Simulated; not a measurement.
# Mo: one candidate structure, part 2 of 2

Aim: relax Mo from this start, dhcp type (P6_3/mmc, No. 194), and see where it ends.

DFT PBEsol, scalar-relativistic, plane waves, PAW.

**4. A loose first relaxation**

input.yaml reads:

```yaml
crystal:
  lattice:
    - [2.8080905553, 0.0, 0.0]
    - [-1.4040452777, 2.431877757, 0.0]
    - [0.0, 0.0, 9.0506438414]
  atoms:
    - { symbol: Mo, position: [0.0, 0.0, 0.0] }
    - { symbol: Mo, position: [0.0, 0.0, 0.5] }
    - { symbol: Mo, position: [0.3333333333, 0.6666666667, 0.75] }
    - { symbol: Mo, position: [0.6666666667, 0.3333333333, 0.25] }
basis:
  ecutwfc: 420
kpoints:
  mp_grid: { grid: [9, 9, 2] }
hamiltonian:
  xc: pbesol
scf:
  occupations: { method: gaussian, width: 0.1 }
  lower_state_search: "off"
output:
  forces: true
  stress: true
  eigenvalues: true
relax:
  adjacent_minimum: "off"
  f_tol: 0.04
  max_steps: 70
  cell: { stress_tol: 0.4 }
```

The log of the run:

```text
Warning: RAYON_NUM_THREADS=1 ignored (pool sized by the plan → 1); use --threads N
Engine: dft, x86_64-unknown-linux-gnu
Pseudopotentials: kind: paw
Pseudopotential: Mo, paw, valence charge 14, recommended cutoff 420 eV (normal), Mo.paw
Functional definition: PBEsol
  exchange = pbesol_x
  correlation = pbesol_c
Crystal: 4 atoms, lattice volume = 61.806 Å³
Basis set: ecut = 420 eV, 1207 PW (Γ), exchange–correlation on 40×40×128 points (8 copies of the dense FFT grid, shifted against one another)
Bands: 34, of which v1, the nominal top of the filled ones, is band 28 counted from 1 (27 counted from 0)
Symmetry: 24 space group operations
Space group: P63/mmc (ITA 194), of the structure as read, at distance tolerance 4.0e-5 Å
k-points: 24 of 162
Non-local potential: Mo, projectors of the file, l = 0: 3, l = 1: 2, l = 2: 2, l = 3: 1
PAW form: soft (Blöchl's): semilocal exchange-correlation on the pseudo side does not see the compensation charge
PAW frozen core: Mo, regenerated for the run's functional, and the local potential with it (the file was generated under x = pbe(κ = 0.804, μ = 0.2195149727645171), c = pbe(β = 0.06672455060314922))
PAW one-centre angular grid: Mo, 590 points (default); XC on 64 Gauss nodes
Initial density: superposition of atomic densities (neutral atoms: chi_scale 0, normalization atom), corrected by the library's trained network
Initial wavefunctions: pseudopotential atomic-orbital guess
Functional: x = pbesol(κ = 0.804, μ = 0.12345679012345678), c = pbesol(β = 0.046)
SCF iter   1: F=—  HF=-19588.104533 eV  |F-HF|=—  |Δ(HF+E_count)|=         —  Δρ=7.83e-3  dr2=5.44e-2  ethr=1.77e-3  ⟨swp⟩=5.0  Hψ=3027  notcnv=0
preconditioner: auto → Kerker (q_TF=auto, 2.684 Å⁻¹)  [metal: Δε(μ)=0.041 eV  Ē_g=4.097 eV  σ=0.100 eV  W_gap=0.23  n_scr=24 (ndim 8)  ℏωp=23.1 eV  f_vac=0.000  D(μ)=4.99/eV (n_scr^D=64)]
SCF iter   2: F=—  HF=-19588.100143 eV  |F-HF|=—  |Δ(HF+E_count)|=   4.39e-3  Δρ=4.18e-3  dr2=1.22e-2  ethr=9.72e-5  ⟨swp⟩=1.0  Hψ=1009  notcnv=0
SCF iter   3: F=—  HF=-19588.098560 eV  |F-HF|=—  |Δ(HF+E_count)|=   1.58e-3  Δρ=7.50e-4  dr2=2.83e-4  ethr=2.18e-5  ⟨swp⟩=1.4  Hψ=835  notcnv=0
SCF iter   4: F=—  HF=-19588.098481 eV  |F-HF|=—  |Δ(HF+E_count)|=   7.85e-5  Δρ=1.13e-4  dr2=6.66e-6  ethr=5.05e-7  ⟨swp⟩=2.1  Hψ=1019  notcnv=0
SCF iter   5: F=—  HF=-19588.098487 eV  |F-HF|=—  |Δ(HF+E_count)|=   5.24e-6  Δρ=2.18e-5  dr2=2.85e-7  ethr=1.19e-8  ⟨swp⟩=2.0  Hψ=1088  notcnv=0
SCF iter   6: F=-19588.098486 eV  HF=-19588.098486 eV  |F-HF|=1.71e-9  |Δ(HF+E_count)|=   4.31e-8  Δρ=3.84e-6  dr2=5.88e-9  ethr=1.79e-10  ⟨swp⟩=5.7  Hψ=2838  notcnv=0
SCF 1 converged in 6 iterations: F = -19588.098486 eV  dr2 = 5.88e-9
relax step   1: F+E_penalty+E_count = -19588.09848646 eV  Δ(F+E_penalty+E_count) = +0.000e0 eV  max|allowed force component| = 3.585e-17 eV/Å  Δτ_max = 0.0000 Å  P = +0.453 GPa  Ω = 61.806 Å³  (6 SCF iters, dr2 threshold 1.00e-7 eV, accepted)
Crystal: 4 atoms, lattice volume = 62.062 Å³
Initial density: handed on by an earlier stage of this run
Initial wavefunctions: those handed on with the density
iter 1 solved again at ethr=2.17e-5 eV; its pass at ethr=3.10e-3 eV (dr2=1.21e-2 eV) is discarded
SCF iter   1: F=—  HF=-19588.125126 eV  |F-HF|=—  |Δ(HF+E_count)|=         —  Δρ=5.84e-3  dr2=1.22e-2  ethr=2.17e-5  ⟨swp⟩=2.0  Hψ=4273  notcnv=0
preconditioner: auto → Kerker (q_TF=auto, 2.682 Å⁻¹)  [metal: Δε(μ)=0.029 eV  Ē_g=4.089 eV  σ=0.100 eV  W_gap=0.16  n_scr=12 (ndim 8)  ℏωp=23.1 eV  f_vac=0.000  D(μ)=6.09/eV (n_scr^D=66)]
SCF iter   2: F=—  HF=-19588.122883 eV  |F-HF|=—  |Δ(HF+E_count)|=   2.24e-3  Δρ=3.26e-3  dr2=4.07e-3  ethr=2.17e-5  ⟨swp⟩=1.0  Hψ=818  notcnv=0
SCF iter   3: F=—  HF=-19588.121737 eV  |F-HF|=—  |Δ(HF+E_count)|=   1.15e-3  Δρ=3.22e-4  dr2=3.79e-5  ethr=7.28e-6  ⟨swp⟩=2.1  Hψ=1021  notcnv=0
SCF iter   4: F=—  HF=-19588.121750 eV  |F-HF|=—  |Δ(HF+E_count)|=   1.31e-5  Δρ=5.04e-5  dr2=5.37e-7  ethr=6.78e-8  ⟨swp⟩=2.3  Hψ=1348  notcnv=0
iter 5 did not close the SCF: its close was put off for the readings that it lacked (scf_convergence_deferred on its scf_iter line)
SCF iter   5: F=-19588.121750 eV  HF=-19588.121750 eV  |F-HF|=1.43e-9  |Δ(HF+E_count)|=   3.44e-8  Δρ=6.03e-6  dr2=9.13e-9  ethr=9.58e-10  ⟨swp⟩=2.2  Hψ=1330  notcnv=0
SCF iter   6: F=-19588.121750 eV  HF=-19588.121750 eV  |F-HF|=4.37e-11  |Δ(HF+E_count)|=   2.17e-9  Δρ=9.35e-7  dr2=2.14e-10  ethr=1.63e-11  ⟨swp⟩=1.5  Hψ=2416  notcnv=0
SCF 2 converged in 6 iterations: F = -19588.121750 eV  dr2 = 2.14e-10
relax step   2: F+E_penalty+E_count = -19588.12175041 eV  Δ(F+E_penalty+E_count) = -2.326e-2 eV  max|allowed force component| = 2.862e-17 eV/Å  Δτ_max = 0.0000 Å  P = -0.591 GPa  Ω = 62.062 Å³  energy of the carried Pulay correction = -4.070e-5 eV  (6 SCF iters, dr2 threshold 4.00e-7 eV, accepted)
Crystal: 4 atoms, lattice volume = 59.149 Å³
Basis set: ecut = 420 eV, 1179 PW (Γ), exchange–correlation on 40×40×128 points (8 copies of the dense FFT grid, shifted against one another)
iter 1 solved again at ethr=2.54e-4 eV; its pass at ethr=3.10e-3 eV (dr2=1.42e-1 eV) is discarded
SCF iter   1: F=—  HF=-19587.975907 eV  |F-HF|=—  |Δ(HF+E_count)|=         —  Δρ=1.85e-2  dr2=1.44e-1  ethr=2.54e-4  ⟨swp⟩=1.2  Hψ=4749  notcnv=0
preconditioner: auto → none  [metal: Δε(μ)=0.005 eV  Ē_g=4.380 eV  σ=0.100 eV  W_gap=0.03  n_scr=8 (ndim 8)  ℏωp=23.7 eV  f_vac=0.000  D(μ)=5.33/eV (n_scr^D=66)]
SCF iter   2: F=—  HF=-19587.930931 eV  |F-HF|=—  |Δ(HF+E_count)|=   4.50e-2  Δρ=6.02e-3  dr2=7.84e-3  ethr=2.54e-4  ⟨swp⟩=2.5  Hψ=1184  notcnv=0
SCF iter   3: F=—  HF=-19587.929817 eV  |F-HF|=—  |Δ(HF+E_count)|=   1.11e-3  Δρ=1.68e-3  dr2=4.71e-4  ethr=1.40e-5  ⟨swp⟩=1.9  Hψ=1202  notcnv=0
SCF iter   4: F=—  HF=-19587.929825 eV  |F-HF|=—  |Δ(HF+E_count)|=   8.40e-6  Δρ=1.20e-4  dr2=7.13e-6  ethr=8.41e-7  ⟨swp⟩=1.1  Hψ=821  notcnv=0
SCF iter   5: F=—  HF=-19587.929878 eV  |F-HF|=—  |Δ(HF+E_count)|=   5.32e-5  Δρ=2.51e-5  dr2=1.06e-7  ethr=1.27e-8  ⟨swp⟩=2.0  Hψ=1463  notcnv=0
SCF iter   6: F=-19587.929878 eV  HF=-19587.929878 eV  |F-HF|=2.18e-11  |Δ(HF+E_count)|=   3.69e-8  Δρ=5.11e-6  dr2=5.01e-9  ethr=1.90e-10  ⟨swp⟩=2.7  Hψ=2769  notcnv=0
SCF 3 converged in 6 iterations: F = -19587.929878 eV  dr2 = 5.01e-9
relax step   3: F+E_penalty+E_count = -19587.92987813 eV  Δ(F+E_penalty+E_count) = +1.919e-1 eV  max|allowed force component| = 1.532e-17 eV/Å  Δτ_max = 0.0000 Å  P = +15.920 GPa  Ω = 59.149 Å³  energy of the carried Pulay correction = +4.172e-4 eV  (6 SCF iters, dr2 threshold 4.00e-7 eV, rejected (line search))
[... 12 lines left out ...]
relax step   4: F+E_penalty+E_count = -19588.14517898 eV  Δ(F+E_penalty+E_count) = -2.343e-2 eV  max|allowed force component| = 2.515e-17 eV/Å  Δτ_max = 0.0000 Å  P = -2.927 GPa  Ω = 62.786 Å³  energy of the carried Pulay correction = -1.532e-4 eV  (6 SCF iters, accepted)
[... 12 lines left out ...]
relax step   5: F+E_penalty+E_count = -19588.15815926 eV  Δ(F+E_penalty+E_count) = -1.298e-2 eV  max|allowed force component| = 6.939e-18 eV/Å  Δτ_max = 0.0000 Å  P = -1.073 GPa  Ω = 62.504 Å³  energy of the carried Pulay correction = -1.115e-4 eV  (6 SCF iters, dr2 threshold 4.00e-7 eV, accepted)
[... 13 lines left out ...]
relax step   6: F+E_penalty+E_count = -19588.09213806 eV  Δ(F+E_penalty+E_count) = +6.602e-2 eV  max|allowed force component| = 8.674e-18 eV/Å  Δτ_max = 0.0000 Å  P = +9.979 GPa  Ω = 59.885 Å³  energy of the carried Pulay correction = +3.009e-4 eV  (6 SCF iters, dr2 threshold 4.00e-7 eV, rejected (line search))
[... 11 lines left out ...]
relax step   7: F+E_penalty+E_count = -19588.16737883 eV  Δ(F+E_penalty+E_count) = -9.220e-3 eV  max|allowed force component| = 1.243e-17 eV/Å  Δτ_max = 0.0000 Å  P = +0.012 GPa  Ω = 62.143 Å³  energy of the carried Pulay correction = -5.515e-5 eV  (6 SCF iters, accepted)
[... 13 lines left out ...]
relax step   8: F+E_penalty+E_count = -19588.16776320 eV  Δ(F+E_penalty+E_count) = -3.844e-4 eV  max|allowed force component| = 8.674e-18 eV/Å  Δτ_max = 0.0000 Å  P = -0.022 GPa  Ω = 62.167 Å³  energy of the carried Pulay correction = -5.901e-5 eV  (6 SCF iters, dr2 threshold 4.00e-7 eV, accepted)
Initial wavefunctions: pseudopotential atomic-orbital guess (no wavefunctions were taken with the density)
iter 1 solved again at ethr=7.90e-9 eV; its pass at ethr=3.10e-3 eV (dr2=4.42e-6 eV) is discarded
SCF iter   1: F=—  HF=-19588.167874 eV  |F-HF|=—  |Δ(HF+E_count)|=         —  Δρ=1.38e-4  dr2=7.37e-7  ethr=7.90e-9  ⟨swp⟩=3.6  Hψ=5453  notcnv=0
preconditioner: auto → none  [insulator: Δε(μ)=0.115 eV  Ē_g=4.107 eV  σ=0.100 eV  W_gap=0.53  n_scr=14 (ndim 8)  ℏωp=23.1 eV  f_vac=0.000  D(μ)=4.97/eV (n_scr^D=64)  ε∞_Penn≈32.6]
SCF iter   2: F=—  HF=-19588.167927 eV  |F-HF|=—  |Δ(HF+E_count)|=   5.29e-5  Δρ=6.72e-5  dr2=1.54e-7  ethr=1.32e-9  ⟨swp⟩=1.0  Hψ=818  notcnv=0
SCF iter   3: F=—  HF=-19588.167927 eV  |F-HF|=—  |Δ(HF+E_count)|=   6.01e-7  Δρ=5.73e-6  dr2=3.07e-9  ethr=2.75e-10  ⟨swp⟩=2.6  Hψ=1336  notcnv=0
iter 4 did not close the SCF: its close was put off for the readings that it lacked (scf_convergence_deferred on its scf_iter line)
SCF iter   4: F=-19588.167927 eV  HF=-19588.167927 eV  |F-HF|=3.64e-11  |Δ(HF+E_count)|=   4.35e-9  Δρ=9.38e-7  dr2=1.48e-10  ethr=5.48e-12  ⟨swp⟩=2.4  Hψ=1367  notcnv=0
iter 5 did not close the SCF: its close was put off for the readings that it lacked (scf_convergence_deferred on its scf_iter line)
SCF iter   5: F=-19588.167927 eV  HF=-19588.167927 eV  |F-HF|=3.64e-12  |Δ(HF+E_count)|=  1.02e-10  Δρ=1.48e-7  dr2=1.50e-11  ethr=1.00e-12  ⟨swp⟩=1.0  Hψ=816  notcnv=0
SCF iter   6: F=-19588.167927 eV  HF=-19588.167927 eV  |F-HF|=0.00e0  |Δ(HF+E_count)|=  3.64e-12  Δρ=2.60e-8  dr2=1.83e-13  ethr=1.00e-12  ⟨swp⟩=1.2  Hψ=1748  notcnv=0
SCF 9 converged in 6 iterations: F = -19588.167927 eV  dr2 = 1.83e-13
relax step   9: F+E_penalty+E_count = -19588.16792715 eV  Δ(F+E_penalty+E_count) = -1.640e-4 eV  max|allowed force component| = 1.156e-17 eV/Å  Δτ_max = 0.0000 Å  P = -0.016 GPa  Ω = 62.167 Å³  stress off target by 1.27e-1 GPa  SCF on the basis re-selected at this cell (its energy is not comparable with the rows above)  (6 SCF iters)
basis re-selected at this cell: Δ(F+E_penalty+E_count) = -1.640e-4 eV, ΔP = +0.006 GPa vs the last step (what re-selecting the basis moved, of the pressure what is left beyond the Pulay correction that the steps carried, after the strain that the cell walked since its last selection, with what the two solves' SCF thresholds leave and, on support functions, any second-order correction that the steps lacked; it is no measure of the basis error at this ecutwfc). This SCF's stress stands 1.27e-1 GPa from its target on what of the cell is left free (relax.cell.stress_tol is 4.00e-1 GPa) and its largest allowed force component is 1.16e-17 eV/Å (relax.f_tol is 4.00e-2 eV/Å): within both
SCF converged after 6 iterations
Free energy (F): -19588.167927 eV
Harris-Foulkes:  -19588.167927 eV  (|F-HF|=0.00e0)
Internal energy: -19588.143096 eV  (E = F + TS)
E sigma→0 (E₀):  -19588.155512 eV
Entropy (-TS):   -0.024831 eV (-6.208 meV/atom)
Fermi energy:    20.805889 eV
--- Per-component energies (eV) ---
  E_band       = -210.374121
  E_kinetic    = 1767.981609
  E_local      = -3142.766431  (includes V_loc(G=0)·N_el)
  E_nonlocal   = 581.207195
  E_hartree    = 1039.840289
  E_xc         = -730.054307
  E_vxc        = -914.499062  (∫ρ·V_xc dr)
  E_paw        = -12576.213013  (= ΣΔE_a)
  E_vpaw       = -581.978158  (= ΣTr[D̂ρ^β])
  E_aug_tail   = 0.000151  (compensation charges beyond the density's cutoff)
  E_ewald      = -6528.975786
  E_core_change = 0.837197  (= ΣΔE_core)
  E_smearing   = -0.024831  (= −TS)
  E_closure    = -0.000000  (closes the sum)
  Σ components = -19588.167927   (vs F -19588.167927, Δ=0.00e0)
--- Forces (eV/Å), atoms counted from 1 ---
  atom   1  Mo    -0.00000000     0.00000000    -0.00000000
  atom   2  Mo     0.00000000    -0.00000000     0.00000000
  atom   3  Mo    -0.00000000     0.00000000     0.00000000
  atom   4  Mo     0.00000000     0.00000000     0.00000000
  max |Σ_I F_I| component: 5.78e-19 eV/Å
--- Stress (GPa, compression-positive) ---
        0.039144      -0.000000       0.000000
        0.000000       0.039144      -0.000000
        0.000000      -0.000000      -0.127061
  P = ⅓ Tr σ = -0.0163 GPa (-0.163 kbar)
--- Band table (eV; the first three rows and the last of 24) ---
  k-point 0: bands = ["-39.9346", "-39.8593", "-39.8059", "-39.7287", "-14.6124", "-14.0292", "-13.9839", "-13.3617", "-13.2698", "-13.2698", "-13.2259", "-13.2259", "-13.1720", "-13.1720", "-13.1272", "-13.1272", "13.8318", "15.5873", "15.6165", "15.9357", "18.9362", "18.9760", "19.2234", "19.9516", "19.9516", "20.1001", "20.1001", "20.3510", "20.3510", "20.5433", "20.5433", "21.6658", "22.4121", "22.4121"]
  k-point 1: bands = ["-39.9073", "-39.9073", "-39.7569", "-39.7569", "-14.4388", "-14.4388", "-13.5548", "-13.5548", "-13.2526", "-13.2526", "-13.2526", "-13.2526", "-13.1448", "-13.1448", "-13.1448", "-13.1448", "14.4109", "14.4109", "15.9911", "15.9911", "18.9900", "18.9900", "20.0741", "20.0741", "20.0741", "20.0741", "20.3696", "20.3696", "20.3696", "20.3696", "20.4165", "20.4165", "22.7343", "22.7343"]
  k-point 2: bands = ["-39.9048", "-39.8344", "-39.7809", "-39.7088", "-14.5567", "-14.0230", "-13.9811", "-13.4310", "-13.3734", "-13.3698", "-13.3149", "-13.3144", "-13.2904", "-13.2629", "-13.2090", "-13.1559", "14.3030", "16.0290", "16.0607", "16.3830", "18.5804", "18.7386", "19.3236", "19.5508", "19.5913", "20.1251", "20.3597", "20.4513", "20.4629", "20.6318", "20.7845", "20.9500", "21.8665", "22.0065"]
  k-point 23: bands = ["-39.6148", "-39.6148", "-39.5611", "-39.5611", "-14.3011", "-14.3011", "-14.2635", "-14.2635", "-14.1062", "-14.1062", "-14.0866", "-14.0866", "-13.6522", "-13.6522", "-13.6327", "-13.6327", "17.0444", "17.0444", "17.8790", "17.8790", "18.3284", "18.3284", "18.3297", "18.3297", "19.5299", "19.5299", "19.5525", "19.5525", "21.2153", "21.2153", "22.0536", "22.0536", "24.0583", "24.0583"]
--- Relaxed structure (8 steps of the walk, 6 accepted, 1 SCFs on fresh bases) ---
  F+E_penalty+E_count = -19588.16792715 eV   max|allowed force component| = 1.156e-17 eV/Å   (the final SCF, on the basis selected at the relaxed cell)
  cell:  # Å, volume = 62.1671 Å³
    - [2.742452680470405, 2.8192749537169098e-11, 0.0]
    - [-1.371226340259618, 2.375033689950002, 0.0]
    - [0.0, 0.0, 9.544465053173466]
  atoms:
    - { symbol: Mo, position: [-1.3450375608398282e-34, 2.8110163820695533e-34, 4.045317808898341e-36] }
    - { symbol: Mo, position: [-1.6243359121187096e-34, 2.4810364692859477e-34, 0.49999999999999994] }
    - { symbol: Mo, position: [0.33333333333333326, 0.6666666666666666, 0.75] }
    - { symbol: Mo, position: [0.6666666666666666, 0.33333333333333326, 0.24999999999999997] }
```

Run time: 12 s. Hardware: 1 thread of an x86-64 CPU, shared host; peak memory 0.53 GiB.

Relaxation path:

```csv
step,E - E(step 1) (eV/cell),largest force component (eV/Å),pressure (GPa),volume (Å³)
1,0.0000,0.0000,0.45,61.81
2,-0.0233,0.0000,-0.59,62.06
3,0.1686,0.0000,15.92,59.15
4,-0.0467,0.0000,-2.93,62.79
5,-0.0597,0.0000,-1.07,62.50
6,0.0063,0.0000,9.98,59.88
7,-0.0689,0.0000,0.01,62.14
8,-0.0693,0.0000,-0.02,62.17
9,-0.0694,0.0000,-0.02,62.17
```

Step 1 is the start. Step 9 repeats the geometry before it on a plane-wave basis chosen anew for that cell, so its energy need not be comparable with the rows above. The walk judges its steps with a correction for the finite basis (Pulay term) that this column leaves out, so accepted steps can climb here and lower ones be refused.

|  | before | after | change |
| --- | --- | --- | --- |
| a (Å) | 2.808 | 2.742 | -2.3 % |
| b (Å) | 2.808 | 2.742 | -2.3 % |
| c (Å) | 9.051 | 9.544 | +5.5 % |
| volume (Å³/atom) | 15.45 | 15.54 | +0.6 % |
| shortest distance (Å) | 2.784 | 2.742 | -1.5 % |
| space group (0.01 Å) | P6_3/mmc | P6_3/mmc | same |

The run keeps the 24 symmetry operations of the start, so it could not have lowered the symmetry.

**5. The relaxation**

input.yaml reads:

```yaml
crystal:
  lattice:
    - [2.7424526805, 0.0, 0.0]
    - [-1.3712263402, 2.37503369, 0.0]
    - [0.0, 0.0, 9.5444650532]
  atoms:
    - { symbol: Mo, position: [0.0, 0.0, 0.0] }
    - { symbol: Mo, position: [0.0, 0.0, 0.5] }
    - { symbol: Mo, position: [0.3333333333, 0.6666666667, 0.75] }
    - { symbol: Mo, position: [0.6666666667, 0.3333333333, 0.25] }
basis:
  ecutwfc: 420
kpoints:
  mp_grid: { grid: [21, 21, 6] }
hamiltonian:
  xc: pbesol
scf:
  occupations: { method: gaussian, width: 0.1 }
output:
  forces: true
  stress: true
  eigenvalues: true
relax:
  adjacent_minimum: "off"
  f_tol: 0.01
  max_steps: 80
  cell: { stress_tol: 0.05 }
```

The log of the run, cut to the lines that bear on the results:

```text
Warning: RAYON_NUM_THREADS=1 ignored (pool sized by the plan → 1); use --threads N
[...]
[... 3 set-up lines as earlier in the session ...]
[...]
Crystal: 4 atoms, lattice volume = 62.167 Å³
Basis set: ecut = 420 eV, 1201 PW (Γ), exchange–correlation on 40×40×128 points (8 copies of the dense FFT grid, shifted against one another)
Bands: 34, of which v1, the nominal top of the filled ones, is band 28 counted from 1 (27 counted from 0)
[... 2 set-up lines as earlier in the session ...]
k-points: 192 of 2646
[...]
SCF iter   1: F=—  HF=-19588.156506 eV  |F-HF|=—  |Δ(HF+E_count)|=         —  Δρ=6.10e-3  dr2=3.88e-2  ethr=1.77e-3  ⟨swp⟩=5.0  Hψ=24141  notcnv=0
[...]
        0.012387      -0.000000       0.000000
       -0.000000       0.012387      -0.000000
        0.000000      -0.000000      -0.038933
  P = ⅓ Tr σ = -0.0047 GPa (-0.047 kbar)
--- Band table (eV; the first three rows and the last of 192) ---
[...]
--- Relaxed structure (3 steps of the walk, 2 accepted, 1 SCFs on fresh bases) ---
  F+E_penalty+E_count = -19588.15326736 eV   max|allowed force component| = 6.794e-18 eV/Å   (the final SCF, on the basis selected at the relaxed cell)
  cell:  # Å, volume = 62.2950 Å³
    - [2.744620240640604, -2.8890262052801132e-11, -6.758144208626268e-31]
    - [-1.372310120295282, 2.3769108521501674, 5.561642809267899e-20]
    - [6.186960042885185e-34, 2.2350379977654467e-19, 9.549000226729152]
  atoms:
    - { symbol: Mo, position: [-4.3158639393219644e-35, 5.377006095083542e-35, -1.539497426348172e-39] }
    - { symbol: Mo, position: [-4.513898307157584e-35, 4.81482486096809e-35, 0.5000000000000001] }
    - { symbol: Mo, position: [0.33333333333333337, 0.6666666666666667, 0.7500000000000001] }
    - { symbol: Mo, position: [0.6666666666666667, 0.3333333333333333, 0.25000000000000006] }
```

Run time: 37 s. Hardware: 1 thread of an x86-64 CPU, shared host; peak memory 0.73 GiB.

The steps of the relaxation:

| step | energy from step 1 (eV/cell) | largest force component (eV/Å) | pressure (GPa) | volume (Å³) |
| --- | --- | --- | --- | --- |
| 1 | 0.0000 | 0.0000 | 0.54 | 62.17 |
| 2 | 0.0008 | 0.0000 | -1.12 | 62.57 |
| 3 | -0.0002 | 0.0000 | 0.00 | 62.29 |
| 4 | -0.0002 | 0.0000 | 0.00 | 62.29 |

Step 1 is the start. Step 4 repeats the geometry before it on a plane-wave basis chosen anew for that cell, so its energy need not be comparable with the rows above.

|  | before | after | change |
| --- | --- | --- | --- |
| a (Å) | 2.742 | 2.745 | +0.1 % |
| b (Å) | 2.742 | 2.745 | +0.1 % |
| c (Å) | 9.544 | 9.549 | 0.0 % |
| volume (Å³/atom) | 15.54 | 15.57 | +0.2 % |
| shortest distance (Å) | 2.742 | 2.745 | +0.1 % |
| space group (0.01 Å) | P6_3/mmc | P6_3/mmc | same |

Forces and stress were held to the start's 24 operations: a distortion of lower symmetry was not tested.

**6. Results**

The summary covers parts 1 to 2. Changes of volume or cell count from the first structure of part 1.

| quantity | value |
| --- | --- |
| cell | a = 2.745 Å, b = 2.745 Å, c = 9.549 Å, α = 90.00°, β = 90.00°, γ = 120.00° |
| space group | P6_3/mmc (No. 194) |
| volume | 15.57 Å³/atom |
| gap on the mesh | none (metal) |

The space group stayed P6_3/mmc, and from the first guess the volume went from 17.00 to 15.57 Å³/atom.
